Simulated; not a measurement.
# C: one candidate of a structure search, part 3 of 4

The task: take a trial cell of C to zero force and stress.

DFT PBE, scalar-relativistic, plane waves, PAW. Earlier steps stand in the parts before.

### 6 Relaxation on the finer mesh

The end of the coarse run is made exact in the group found at a tolerance of 0.06 Å and reduced to its primitive cell.

The input, input.yaml:

```yaml
crystal:
  lattice:
    - [2.0602016795, 0.0, 0.0]
    - [-1.0301008397, 1.7841869914, 0.0]
    - [0.0, 0.0, 1.5516884034]
  atoms:
    - { symbol: C, position: [0.0, 0.0, 0.5] }
basis:
  ecutwfc: 420
kpoints:
  mp_grid: { grid: [30, 30, 34] }
hamiltonian:
  xc: pbe
scf:
  occupations: { method: gaussian, width: 0.1 }
output:
  forces: true
  stress: true
  eigenvalues: true
relax:
  adjacent_minimum: "off"
  f_tol: 0.01
  max_steps: 80
  cell: { stress_tol: 0.05 }
```

On the command line:

```sh
$ dft run input.yaml --threads 1 --pin off --max-ram 2560MiB --backend cpu --events-out ev --progress --plain --runs-dir out
```

The program printed:

```text
Warning: RAYON_NUM_THREADS=1 ignored (pool sized by the plan → 1); use --threads N
Engine: dft, x86_64-unknown-linux-gnu
Pseudopotentials: kind: paw
Pseudopotential: C, paw, valence charge 4, recommended cutoff 420 eV (normal), C.paw
Functional definition: PBE
  parameter kappa = 0.804
  parameter beta = 0.06672455060314922
  exchange = pbe_x(kappa = kappa, mu = beta*pi^2/3)
  correlation = pbe_c(beta = beta)
Crystal: 1 atoms, lattice volume = 5.704 Å³
Basis set: ecut = 420 eV, 119 PW (Γ), exchange–correlation on 30×30×24 points (8 copies of the dense FFT grid, shifted against one another)
Bands: 6, of which v1, the nominal top of the filled ones, is band 2 counted from 1 (1 counted from 0)
Symmetry: 24 space group operations
Space group: P6/mmm (ITA 191), of the structure as read, at distance tolerance 1.8e-5 Å
k-points: 1638 of 30600
Non-local potential: C, projectors of the file, l = 0: 2, l = 1: 2, l = 2: 1
PAW form: soft (Blöchl's): semilocal exchange-correlation on the pseudo side does not see the compensation charge
PAW one-centre angular grid: C, 110 points (default); XC on 64 Gauss nodes
Initial density: superposition of atomic densities (neutral atoms: chi_scale 0, normalization atom), corrected by the library's trained network
Initial wavefunctions: pseudopotential atomic-orbital guess
Functional: x = pbe(κ = 0.804, μ = 0.2195149727645171), c = pbe(β = 0.06672455060314922)
SCF iter   1: F=—  HF=-247.989324 eV  |F-HF|=—  |Δ(HF+E_count)|=         —  Δρ=9.38e-3  dr2=1.74e-3  ethr=1.77e-3  ⟨swp⟩=4.9  Hψ=77264  notcnv=0
preconditioner: auto → none  [metal: Δε(μ)=0.015 eV  Ē_g=24.861 eV  σ=0.100 eV  W_gap=0.09  n_scr=0 (ndim 8)  ℏωp=31.1 eV  f_vac=0.000  D(μ)=0.20/eV (n_scr^D=0)]
SCF iter   2: F=—  HF=-247.988748 eV  |F-HF|=—  |Δ(HF+E_count)|=   5.76e-4  Δρ=4.01e-3  dr2=2.48e-4  ethr=4.36e-5  ⟨swp⟩=1.0  Hψ=22932  notcnv=0
SCF iter   3: F=—  HF=-247.988684 eV  |F-HF|=—  |Δ(HF+E_count)|=   6.38e-5  Δρ=5.01e-4  dr2=1.98e-6  ethr=6.19e-6  ⟨swp⟩=1.9  Hψ=12299  notcnv=0
SCF iter   4: F=—  HF=-247.988687 eV  |F-HF|=—  |Δ(HF+E_count)|=   3.09e-6  Δρ=4.16e-5  dr2=4.53e-8  ethr=4.96e-8  ⟨swp⟩=2.0  Hψ=12218  notcnv=0
iter 5 did not close the SCF: its close was put off for the readings that it lacked (scf_convergence_deferred on its scf_iter line)
SCF iter   5: F=-247.988687 eV  HF=-247.988687 eV  |F-HF|=1.70e-9  |Δ(HF+E_count)|=   1.86e-8  Δρ=1.12e-5  dr2=3.41e-9  ethr=1.13e-9  ⟨swp⟩=1.0  Hψ=9652  notcnv=0
SCF iter   6: F=-247.988687 eV  HF=-247.988687 eV  |F-HF|=1.99e-13  |Δ(HF+E_count)|=   1.48e-9  Δρ=2.27e-7  dr2=7.07e-13  ethr=8.52e-11  ⟨swp⟩=1.9  Hψ=29985  notcnv=0
SCF 1 converged in 6 iterations: F = -247.988687 eV  dr2 = 7.07e-13
relax step   1: F+E_penalty+E_count = -247.98868724 eV  Δ(F+E_penalty+E_count) = +0.000e0 eV  max|allowed force component| = 0.000e0 eV/Å  Δτ_max = 0.0000 Å  P = +1.081 GPa  Ω = 5.704 Å³  (6 SCF iters, dr2 threshold 1.00e-7 eV, accepted)
Crystal: 1 atoms, lattice volume = 5.678 Å³
Initial density: handed on by an earlier stage of this run
Initial wavefunctions: those handed on with the density
iter 1 solved again at ethr=1.01e-6 eV; its pass at ethr=3.10e-3 eV (dr2=4.03e-5 eV) is discarded
SCF iter   1: F=—  HF=-247.993217 eV  |F-HF|=—  |Δ(HF+E_count)|=         —  Δρ=1.44e-3  dr2=5.05e-5  ethr=1.01e-6  ⟨swp⟩=2.0  Hψ=97258  notcnv=0
preconditioner: auto → none  [metal: Δε(μ)=0.046 eV  Ē_g=24.896 eV  σ=0.100 eV  W_gap=0.25  n_scr=0 (ndim 8)  ℏωp=31.2 eV  f_vac=0.000  D(μ)=0.18/eV (n_scr^D=0)]
SCF iter   2: F=—  HF=-247.993209 eV  |F-HF|=—  |Δ(HF+E_count)|=   7.30e-6  Δρ=6.24e-4  dr2=8.62e-6  ethr=1.01e-6  ⟨swp⟩=1.0  Hψ=9828  notcnv=0
SCF iter   3: F=-247.993209 eV  HF=-247.993209 eV  |F-HF|=4.19e-8  |Δ(HF+E_count)|=   6.19e-7  Δρ=4.29e-5  dr2=2.53e-8  ethr=2.50e-9  ⟨swp⟩=3.1  Hψ=39918  notcnv=0
SCF 2 converged in 3 iterations: F = -247.993209 eV  dr2 = 2.53e-8
relax step   2: F+E_penalty+E_count = -247.99320876 eV  Δ(F+E_penalty+E_count) = -4.522e-3 eV  max|allowed force component| = 0.000e0 eV/Å  Δτ_max = 0.0000 Å  P = +0.160 GPa  Ω = 5.678 Å³  energy of the carried Pulay correction = +8.701e-5 eV  (3 SCF iters, dr2 threshold 1.00e-7 eV, accepted)
Crystal: 1 atoms, lattice volume = 5.639 Å³
iter 1 solved again at ethr=3.63e-7 eV; its pass at ethr=3.10e-3 eV (dr2=1.45e-5 eV) is discarded
SCF iter   1: F=—  HF=-247.995743 eV  |F-HF|=—  |Δ(HF+E_count)|=         —  Δρ=9.01e-4  dr2=1.71e-5  ethr=3.63e-7  ⟨swp⟩=2.1  Hψ=97566  notcnv=0
preconditioner: auto → none  [metal: Δε(μ)=0.008 eV  Ē_g=24.972 eV  σ=0.100 eV  W_gap=0.05  n_scr=0 (ndim 8)  ℏωp=31.3 eV  f_vac=0.000  D(μ)=0.30/eV (n_scr^D=0)]
SCF iter   2: F=—  HF=-247.995753 eV  |F-HF|=—  |Δ(HF+E_count)|=   1.04e-5  Δρ=4.56e-4  dr2=4.11e-6  ethr=3.63e-7  ⟨swp⟩=1.0  Hψ=9828  notcnv=0
SCF iter   3: F=-247.995756 eV  HF=-247.995756 eV  |F-HF|=5.27e-9  |Δ(HF+E_count)|=   3.43e-6  Δρ=1.76e-5  dr2=4.68e-9  ethr=2.50e-9  ⟨swp⟩=2.2  Hψ=34155  notcnv=0
SCF 3 converged in 3 iterations: F = -247.995756 eV  dr2 = 4.68e-9
relax step   3: F+E_penalty+E_count = -247.99575637 eV  Δ(F+E_penalty+E_count) = -2.548e-3 eV  max|allowed force component| = 0.000e0 eV/Å  Δτ_max = 0.0000 Å  P = +0.700 GPa  Ω = 5.639 Å³  energy of the carried Pulay correction = +2.476e-4 eV  (3 SCF iters, dr2 threshold 1.00e-7 eV, accepted)
Crystal: 1 atoms, lattice volume = 5.537 Å³
iter 1 solved again at ethr=2.56e-5 eV; its pass at ethr=3.10e-3 eV (dr2=1.02e-3 eV) is discarded
SCF iter   1: F=—  HF=-247.974296 eV  |F-HF|=—  |Δ(HF+E_count)|=         —  Δρ=6.30e-3  dr2=9.58e-4  ethr=2.56e-5  ⟨swp⟩=1.0  Hψ=100919  notcnv=0
preconditioner: auto → none  [metal: Δε(μ)=0.023 eV  Ē_g=25.098 eV  σ=0.100 eV  W_gap=0.13  n_scr=0 (ndim 8)  ℏωp=31.6 eV  f_vac=0.000  D(μ)=0.22/eV (n_scr^D=0)]
SCF iter   2: F=—  HF=-247.974128 eV  |F-HF|=—  |Δ(HF+E_count)|=   1.68e-4  Δρ=2.73e-3  dr2=1.64e-4  ethr=2.39e-5  ⟨swp⟩=1.0  Hψ=9828  notcnv=0
SCF iter   3: F=—  HF=-247.974121 eV  |F-HF|=—  |Δ(HF+E_count)|=   6.38e-6  Δρ=1.87e-4  dr2=3.93e-7  ethr=4.09e-6  ⟨swp⟩=1.8  Hψ=12058  notcnv=0
SCF iter   4: F=—  HF=-247.974124 eV  |F-HF|=—  |Δ(HF+E_count)|=   2.28e-6  Δρ=1.46e-5  dr2=3.23e-9  ethr=2.50e-9  ⟨swp⟩=5.0  Hψ=50941  notcnv=0
SCF iter   5: F=-247.974124 eV  HF=-247.974124 eV  |F-HF|=6.25e-12  |Δ(HF+E_count)|=   5.03e-9  Δρ=5.26e-7  dr2=4.05e-12  ethr=8.08e-11  ⟨swp⟩=1.1  Hψ=27834  notcnv=0
SCF 4 converged in 5 iterations: F = -247.974124 eV  dr2 = 4.05e-12
relax step   4: F+E_penalty+E_count = -247.97412361 eV  Δ(F+E_penalty+E_count) = +2.163e-2 eV  max|allowed force component| = 0.000e0 eV/Å  Δτ_max = 0.0000 Å  P = -2.715 GPa  Ω = 5.537 Å³  energy of the carried Pulay correction = +5.551e-4 eV  (5 SCF iters, dr2 threshold 1.00e-7 eV, rejected (line search))
Crystal: 1 atoms, lattice volume = 5.626 Å³
iter 1 solved again at ethr=1.67e-5 eV; its pass at ethr=3.10e-3 eV (dr2=6.68e-4 eV) is discarded
SCF iter   1: F=—  HF=-247.998564 eV  |F-HF|=—  |Δ(HF+E_count)|=         —  Δρ=5.55e-3  dr2=7.23e-4  ethr=1.67e-5  ⟨swp⟩=1.1  Hψ=100683  notcnv=0
preconditioner: auto → none  [metal: Δε(μ)=0.010 eV  Ē_g=24.982 eV  σ=0.100 eV  W_gap=0.06  n_scr=0 (ndim 8)  ℏωp=31.3 eV  f_vac=0.000  D(μ)=0.19/eV (n_scr^D=0)]
SCF iter   2: F=—  HF=-247.998426 eV  |F-HF|=—  |Δ(HF+E_count)|=   1.39e-4  Δρ=2.43e-3  dr2=1.26e-4  ethr=1.67e-5  ⟨swp⟩=1.0  Hψ=9828  notcnv=0
SCF iter   3: F=—  HF=-247.998415 eV  |F-HF|=—  |Δ(HF+E_count)|=   1.03e-5  Δρ=1.57e-4  dr2=3.01e-7  ethr=3.14e-6  ⟨swp⟩=1.7  Hψ=11867  notcnv=0
SCF iter   4: F=—  HF=-247.998418 eV  |F-HF|=—  |Δ(HF+E_count)|=   2.70e-6  Δρ=1.73e-5  dr2=3.80e-9  ethr=7.52e-9  ⟨swp⟩=2.2  Hψ=13100  notcnv=0
SCF iter   5: F=-247.998418 eV  HF=-247.998418 eV  |F-HF|=4.29e-12  |Δ(HF+E_count)|=   7.67e-9  Δρ=4.06e-7  dr2=3.37e-12  ethr=1.00e-12  ⟨swp⟩=3.3  Hψ=34709  notcnv=0
SCF 5 converged in 5 iterations: F = -247.998418 eV  dr2 = 3.37e-12
relax step   5: F+E_penalty+E_count = -247.99841792 eV  Δ(F+E_penalty+E_count) = -2.662e-3 eV  max|allowed force component| = 0.000e0 eV/Å  Δτ_max = 0.0000 Å  P = -0.479 GPa  Ω = 5.626 Å³  energy of the carried Pulay correction = +2.723e-4 eV  (5 SCF iters, accepted)
Crystal: 1 atoms, lattice volume = 5.470 Å³
iter 1 solved again at ethr=1.08e-5 eV; its pass at ethr=3.10e-3 eV (dr2=4.31e-4 eV) is discarded
SCF iter   1: F=—  HF=-247.977172 eV  |F-HF|=—  |Δ(HF+E_count)|=         —  Δρ=4.61e-3  dr2=4.44e-4  ethr=1.08e-5  ⟨swp⟩=1.3  Hψ=100242  notcnv=0
preconditioner: auto → none  [metal: Δε(μ)=0.016 eV  Ē_g=25.310 eV  σ=0.100 eV  W_gap=0.09  n_scr=0 (ndim 8)  ℏωp=31.8 eV  f_vac=0.000  D(μ)=0.20/eV (n_scr^D=0)]
SCF iter   2: F=—  HF=-247.977152 eV  |F-HF|=—  |Δ(HF+E_count)|=   2.06e-5  Δρ=2.12e-3  dr2=8.70e-5  ethr=1.08e-5  ⟨swp⟩=1.0  Hψ=9828  notcnv=0
SCF iter   3: F=—  HF=-247.977166 eV  |F-HF|=—  |Δ(HF+E_count)|=   1.37e-5  Δρ=1.27e-4  dr2=2.01e-7  ethr=2.17e-6  ⟨swp⟩=2.0  Hψ=12696  notcnv=0
SCF iter   4: F=-247.977166 eV  HF=-247.977166 eV  |F-HF|=1.60e-10  |Δ(HF+E_count)|=   3.71e-7  Δρ=3.42e-6  dr2=1.64e-10  ethr=2.50e-9  ⟨swp⟩=5.0  Hψ=50529  notcnv=0
SCF 6 converged in 4 iterations: F = -247.977166 eV  dr2 = 1.64e-10
relax step   6: F+E_penalty+E_count = -247.97716589 eV  Δ(F+E_penalty+E_count) = +2.125e-2 eV  max|allowed force component| = 0.000e0 eV/Å  Δτ_max = 0.0000 Å  P = +2.211 GPa  Ω = 5.470 Å³  energy of the carried Pulay correction = +9.170e-4 eV  (4 SCF iters, dr2 threshold 1.00e-7 eV, rejected (line search))
Crystal: 1 atoms, lattice volume = 5.602 Å³
iter 1 solved again at ethr=7.27e-6 eV; its pass at ethr=3.10e-3 eV (dr2=2.91e-4 eV) is discarded
SCF iter   1: F=—  HF=-247.999134 eV  |F-HF|=—  |Δ(HF+E_count)|=         —  Δρ=3.75e-3  dr2=3.00e-4  ethr=7.27e-6  ⟨swp⟩=1.4  Hψ=98800  notcnv=0
preconditioner: auto → none  [metal: Δε(μ)=0.014 eV  Ē_g=25.031 eV  σ=0.100 eV  W_gap=0.08  n_scr=0 (ndim 8)  ℏωp=31.4 eV  f_vac=0.000  D(μ)=0.16/eV (n_scr^D=0)]
SCF iter   2: F=—  HF=-247.999132 eV  |F-HF|=—  |Δ(HF+E_count)|=   1.76e-6  Δρ=1.74e-3  dr2=6.13e-5  ethr=7.27e-6  ⟨swp⟩=1.0  Hψ=9828  notcnv=0
SCF iter   3: F=—  HF=-247.999145 eV  |F-HF|=—  |Δ(HF+E_count)|=   1.31e-5  Δρ=9.58e-5  dr2=1.25e-7  ethr=1.53e-6  ⟨swp⟩=2.0  Hψ=12694  notcnv=0
SCF iter   4: F=—  HF=-247.999146 eV  |F-HF|=—  |Δ(HF+E_count)|=   2.03e-7  Δρ=3.80e-6  dr2=2.94e-10  ethr=3.13e-9  ⟨swp⟩=2.4  Hψ=12782  notcnv=0
SCF iter   5: F=-247.999146 eV  HF=-247.999146 eV  |F-HF|=1.82e-12  |Δ(HF+E_count)|=  3.67e-10  Δρ=2.55e-7  dr2=4.55e-13  ethr=1.00e-12  ⟨swp⟩=5.1  Hψ=29421  notcnv=0
SCF 7 converged in 5 iterations: F = -247.999146 eV  dr2 = 4.55e-13
relax step   7: F+E_penalty+E_count = -247.99914558 eV  Δ(F+E_penalty+E_count) = -7.277e-4 eV  max|allowed force component| = 0.000e0 eV/Å  Δτ_max = 0.0000 Å  P = -0.323 GPa  Ω = 5.602 Å³  energy of the carried Pulay correction = +3.715e-4 eV  (5 SCF iters, accepted)
Crystal: 1 atoms, lattice volume = 5.600 Å³
iter 1 solved again at ethr=4.38e-8 eV; its pass at ethr=3.10e-3 eV (dr2=1.75e-6 eV) is discarded
SCF iter   1: F=—  HF=-247.999182 eV  |F-HF|=—  |Δ(HF+E_count)|=         —  Δρ=2.60e-4  dr2=1.93e-6  ethr=4.38e-8  ⟨swp⟩=2.3  Hψ=90911  notcnv=0
preconditioner: auto → none  [metal: Δε(μ)=0.009 eV  Ē_g=25.035 eV  σ=0.100 eV  W_gap=0.05  n_scr=0 (ndim 8)  ℏωp=31.4 eV  f_vac=0.000  D(μ)=0.16/eV (n_scr^D=0)]
SCF iter   2: F=—  HF=-247.999183 eV  |F-HF|=—  |Δ(HF+E_count)|=   1.42e-6  Δρ=1.06e-4  dr2=2.84e-7  ethr=4.38e-8  ⟨swp⟩=1.0  Hψ=9829  notcnv=0
SCF iter   3: F=-247.999183 eV  HF=-247.999183 eV  |F-HF|=5.37e-10  |Δ(HF+E_count)|=   8.84e-8  Δρ=7.09e-6  dr2=6.39e-10  ethr=2.50e-9  ⟨swp⟩=4.0  Hψ=29375  notcnv=0
SCF 8 converged in 3 iterations: F = -247.999183 eV  dr2 = 6.39e-10
relax step   8: F+E_penalty+E_count = -247.99918318 eV  Δ(F+E_penalty+E_count) = -3.759e-5 eV  max|allowed force component| = 0.000e0 eV/Å  Δτ_max = 0.0000 Å  P = +0.030 GPa  Ω = 5.600 Å³  energy of the carried Pulay correction = +3.862e-4 eV  (3 SCF iters, dr2 threshold 1.00e-7 eV, accepted)
iter 1 solved again at ethr=1.70e-10 eV; its pass at ethr=3.10e-3 eV (dr2=6.79e-9 eV) is discarded
SCF iter   1: F=—  HF=-247.999179 eV  |F-HF|=—  |Δ(HF+E_count)|=         —  Δρ=1.37e-5  dr2=7.04e-9  ethr=1.70e-10  ⟨swp⟩=1.6  Hψ=88916  notcnv=0
preconditioner: auto → none  [metal: Δε(μ)=0.009 eV  Ē_g=25.033 eV  σ=0.100 eV  W_gap=0.05  n_scr=0 (ndim 8)  ℏωp=31.4 eV  f_vac=0.000  D(μ)=0.16/eV (n_scr^D=0)]
SCF iter   2: F=-247.999181 eV  HF=-247.999181 eV  |F-HF|=4.69e-10  |Δ(HF+E_count)|=   2.01e-6  Δρ=5.05e-6  dr2=9.66e-10  ethr=1.70e-10  ⟨swp⟩=3.0  Hψ=21272  notcnv=0
SCF 9 converged in 2 iterations: F = -247.999181 eV  dr2 = 9.66e-10
relax step   9: F+E_penalty+E_count = -247.99918135 eV  Δ(F+E_penalty+E_count) = +1.824e-6 eV  max|allowed force component| = 0.000e0 eV/Å  Δτ_max = 0.0000 Å  P = +0.001 GPa  Ω = 5.600 Å³  energy of the carried Pulay correction = +3.843e-4 eV  (2 SCF iters, dr2 threshold 1.65e-8 eV, accepted)
Initial wavefunctions: pseudopotential atomic-orbital guess (no wavefunctions were taken with the density)
iter 1 solved again at ethr=3.89e-8 eV; its pass at ethr=3.10e-3 eV (dr2=1.56e-6 eV) is discarded
SCF iter   1: F=—  HF=-247.999062 eV  |F-HF|=—  |Δ(HF+E_count)|=         —  Δρ=2.15e-4  dr2=2.88e-7  ethr=3.89e-8  ⟨swp⟩=2.1  Hψ=103534  notcnv=0
preconditioner: auto → none  [metal: Δε(μ)=0.009 eV  Ē_g=25.034 eV  σ=0.100 eV  W_gap=0.05  n_scr=0 (ndim 8)  ℏωp=31.4 eV  f_vac=0.000  D(μ)=0.16/eV (n_scr^D=0)]
SCF iter   2: F=—  HF=-247.999064 eV  |F-HF|=—  |Δ(HF+E_count)|=   2.70e-6  Δρ=1.09e-4  dr2=7.09e-8  ethr=7.19e-9  ⟨swp⟩=1.0  Hψ=9828  notcnv=0
SCF iter   3: F=—  HF=-247.999065 eV  |F-HF|=—  |Δ(HF+E_count)|=   2.29e-7  Δρ=2.59e-6  dr2=4.99e-11  ethr=1.77e-9  ⟨swp⟩=2.0  Hψ=13086  notcnv=0
SCF iter   4: F=-247.999065 eV  HF=-247.999065 eV  |F-HF|=7.67e-13  |Δ(HF+E_count)|=  1.10e-10  Δρ=2.42e-7  dr2=5.20e-13  ethr=1.00e-12  ⟨swp⟩=4.2  Hψ=24867  notcnv=0
SCF 10 converged in 4 iterations: F = -247.999065 eV  dr2 = 5.20e-13
relax step  10: F+E_penalty+E_count = -247.99906452 eV  Δ(F+E_penalty+E_count) = +1.168e-4 eV  max|allowed force component| = 0.000e0 eV/Å  Δτ_max = 0.0000 Å  P = -0.007 GPa  Ω = 5.600 Å³  stress off target by 3.81e-1 GPa  SCF on the basis re-selected at this cell (its energy is not comparable with the rows above)  (4 SCF iters)
basis re-selected at this cell: Δ(F+E_penalty+E_count) = +1.168e-4 eV, ΔP = -0.008 GPa vs the last step (what re-selecting the basis moved, of the pressure what is left beyond the Pulay correction that the steps carried, after the strain that the cell walked since its last selection, with what the two solves' SCF thresholds leave and, on support functions, any second-order correction that the steps lacked; it is no measure of the basis error at this ecutwfc). This SCF's stress stands 3.81e-1 GPa from its target on what of the cell is left free (relax.cell.stress_tol is 5.00e-2 GPa) and its largest allowed force component is 0.00e0 eV/Å (relax.f_tol is 1.00e-2 eV/Å): not within both, so this SCF does not close the relaxation
Crystal: 1 atoms, lattice volume = 5.599 Å³
iter 1 solved again at ethr=9.31e-10 eV; its pass at ethr=3.10e-3 eV (dr2=3.72e-8 eV) is discarded
SCF iter   1: F=—  HF=-247.999069 eV  |F-HF|=—  |Δ(HF+E_count)|=         —  Δρ=4.97e-5  dr2=4.79e-8  ethr=9.31e-10  ⟨swp⟩=2.1  Hψ=91940  notcnv=0
preconditioner: auto → none  [metal: Δε(μ)=0.007 eV  Ē_g=25.037 eV  σ=0.100 eV  W_gap=0.04  n_scr=0 (ndim 8)  ℏωp=31.4 eV  f_vac=0.000  D(μ)=0.16/eV (n_scr^D=0)]
SCF iter   2: F=-247.999071 eV  HF=-247.999071 eV  |F-HF|=9.73e-11  |Δ(HF+E_count)|=   2.02e-6  Δρ=2.28e-5  dr2=9.22e-9  ethr=9.31e-10  ⟨swp⟩=3.0  Hψ=21501  notcnv=0
SCF 11 converged in 2 iterations: F = -247.999071 eV  dr2 = 9.22e-9
relax step  11: F+E_penalty+E_count = -247.99907137 eV  Δ(F+E_penalty+E_count) = -6.845e-6 eV  max|allowed force component| = 0.000e0 eV/Å  Δτ_max = 0.0000 Å  P = -0.003 GPa  Ω = 5.599 Å³  energy of the carried Pulay correction = +4.027e-6 eV  (2 SCF iters, dr2 threshold 1.00e-7 eV, accepted)
iter 1 solved again at ethr=2.88e-8 eV; its pass at ethr=3.10e-3 eV (dr2=1.15e-6 eV) is discarded
SCF iter   1: F=—  HF=-247.999063 eV  |F-HF|=—  |Δ(HF+E_count)|=         —  Δρ=2.32e-5  dr2=9.58e-9  ethr=2.88e-8  ⟨swp⟩=2.1  Hψ=103786  notcnv=0
SCF iter   2: F=—  HF=-247.999065 eV  |F-HF|=—  |Δ(HF+E_count)|=   2.02e-6  Δρ=1.09e-5  dr2=1.91e-9  ethr=2.39e-10  ⟨swp⟩=1.2  Hψ=10226  notcnv=0
SCF iter   3: F=-247.999065 eV  HF=-247.999065 eV  |F-HF|=7.47e-12  |Δ(HF+E_count)|=  3.74e-10  Δρ=6.63e-7  dr2=4.88e-12  ethr=1.00e-12  ⟨swp⟩=3.4  Hψ=34417  notcnv=0
SCF 12 converged in 3 iterations: F = -247.999065 eV  dr2 = 4.88e-12
relax step  12: F+E_penalty+E_count = -247.99906549 eV  Δ(F+E_penalty+E_count) = +5.875e-6 eV  max|allowed force component| = 0.000e0 eV/Å  Δτ_max = 0.0000 Å  P = -0.004 GPa  Ω = 5.599 Å³  stress off target by 8.52e-3 GPa  SCF on the basis re-selected at this cell (its energy is not comparable with the rows above)  (3 SCF iters)
basis re-selected at this cell: Δ(F+E_penalty+E_count) = +5.875e-6 eV, ΔP = -0.001 GPa vs the last step (what re-selecting the basis moved, of the pressure what is left beyond the Pulay correction that the steps carried, after the strain that the cell walked since its last selection, with what the two solves' SCF thresholds leave and, on support functions, any second-order correction that the steps lacked; it is no measure of the basis error at this ecutwfc). This SCF's stress stands 8.52e-3 GPa from its target on what of the cell is left free (relax.cell.stress_tol is 5.00e-2 GPa) and its largest allowed force component is 0.00e0 eV/Å (relax.f_tol is 1.00e-2 eV/Å): within both
SCF converged after 3 iterations
Free energy (F): -247.999065 eV
Harris-Foulkes:  -247.999065 eV  (|F-HF|=7.47e-12)
Internal energy: -247.998247 eV  (E = F + TS)
E sigma→0 (E₀):  -247.998656 eV
Entropy (-TS):   -0.000819 eV (-0.819 meV/atom)
Fermi energy:    14.399336 eV
--- Per-component energies (eV) ---
  E_band       = 22.947648
  E_kinetic    = 87.036001
  E_local      = -37.803829  (includes V_loc(G=0)·N_el)
  E_nonlocal   = 26.876588
  E_hartree    = 5.825560
  E_xc         = -47.722979
  E_vxc        = -59.229089  (∫ρ·V_xc dr)
  E_paw        = -98.369752  (= ΣΔE_a)
  E_vpaw       = -5.583148  (= ΣTr[D̂ρ^β])
  E_aug_tail   = 0.000005  (compensation charges beyond the density's cutoff)
  E_ewald      = -183.839841
  E_smearing   = -0.000819  (= −TS)
  E_closure    = -0.000000  (closes the sum)
  Σ components = -247.999065   (vs F -247.999065, Δ=0.00e0)
--- Forces (eV/Å), atoms counted from 1 ---
  atom   1  C      0.00000000    -0.00000000     0.00000000
  max |Σ_I F_I| component: 3.29e-32 eV/Å
--- Stress (GPa, compression-positive) ---
       -0.008517      -0.000000       0.000000
        0.000000      -0.008517       0.000000
        0.000000       0.000000       0.003547
  P = ⅓ Tr σ = -0.0045 GPa (-0.045 kbar)
--- Band table (eV; the first three rows and the last of 1638) ---
  k-point 0: bands = ["-7.6393", "21.2195", "21.2195", "31.1547", "40.3842", "43.8149"]
  k-point 1: bands = ["-7.5979", "21.2548", "21.2548", "30.7506", "40.6682", "43.8650"]
  k-point 2: bands = ["-7.4736", "21.3604", "21.3604", "29.6827", "41.3677", "44.0155"]
  k-point 1637: bands = ["8.6096", "15.3969", "15.3969", "19.0217", "28.9362", "28.9362"]
--- Relaxed structure (10 steps of the walk, 8 accepted, 2 SCFs on fresh bases) ---
  F+E_penalty+E_count = -247.99906549 eV   max|allowed force component| = 0.000e0 eV/Å   (the final SCF, on the basis selected at the relaxed cell)
  cell:  # Å, volume = 5.5986 Å³
    - [2.0204573851291108, -2.831072678626165e-11, -6.532691384916438e-32]
    - [-1.0102286925400377, 1.7497674227998443, -8.461430322763299e-33]
    - [-4.7418359326517986e-32, -3.579375271913527e-32, 1.5836210724032056]
  atoms:
    - { symbol: C, position: [2.7369110631344083e-48, 0.0, 0.5] }
```

It took 3.4 min on 1 thread of Intel Xeon at 2.50GHz (Skylake/Cascade Lake), shared host; peak memory 0.43 GiB.

Step by step:

| step | E - E(step 1) (eV/cell) | largest force component (eV/Å) | pressure (GPa) | volume (Å³) |
| --- | --- | --- | --- | --- |
| 1 | 0.0000 | 0.0000 | 1.08 | 5.70 |
| 2 | -0.0045 | 0.0000 | 0.16 | 5.68 |
| 3 | -0.0071 | 0.0000 | 0.70 | 5.64 |
| 4 | 0.0146 | 0.0000 | -2.71 | 5.54 |
| 5 | -0.0097 | 0.0000 | -0.48 | 5.63 |
| 6 | 0.0115 | 0.0000 | 2.21 | 5.47 |
| 7 | -0.0105 | 0.0000 | -0.32 | 5.60 |
| 8 | -0.0105 | 0.0000 | 0.03 | 5.60 |
| 9 | -0.0105 | 0.0000 | 0.00 | 5.60 |
| 10 | -0.0104 | 0.0000 | -0.01 | 5.60 |
| 11 | -0.0104 | 0.0000 | 0.00 | 5.60 |
| 12 | -0.0104 | 0.0000 | 0.00 | 5.60 |

Step 1 is the start. Steps 10, 12 each repeat the geometry before them on a plane-wave basis chosen anew, so the energy can jump there without any move. Steps 4, 6 were tried and not accepted.

|  | before | after | change |
| --- | --- | --- | --- |
| a (Å) | 2.060 | 2.020 | -1.9 % |
| b (Å) | 2.060 | 2.020 | -1.9 % |
| c (Å) | 1.552 | 1.584 | +2.1 % |
| volume (Å³/atom) | 5.70 | 5.60 | -1.8 % |
| shortest distance (Å) | 1.552 | 1.584 | +2.1 % |
| space group (0.01 Å) | P6/mmm | P6/mmm | same |

The run keeps the 24 symmetry operations of the start, so it could not have lowered the symmetry.

(Continued in part 4 of 4.)
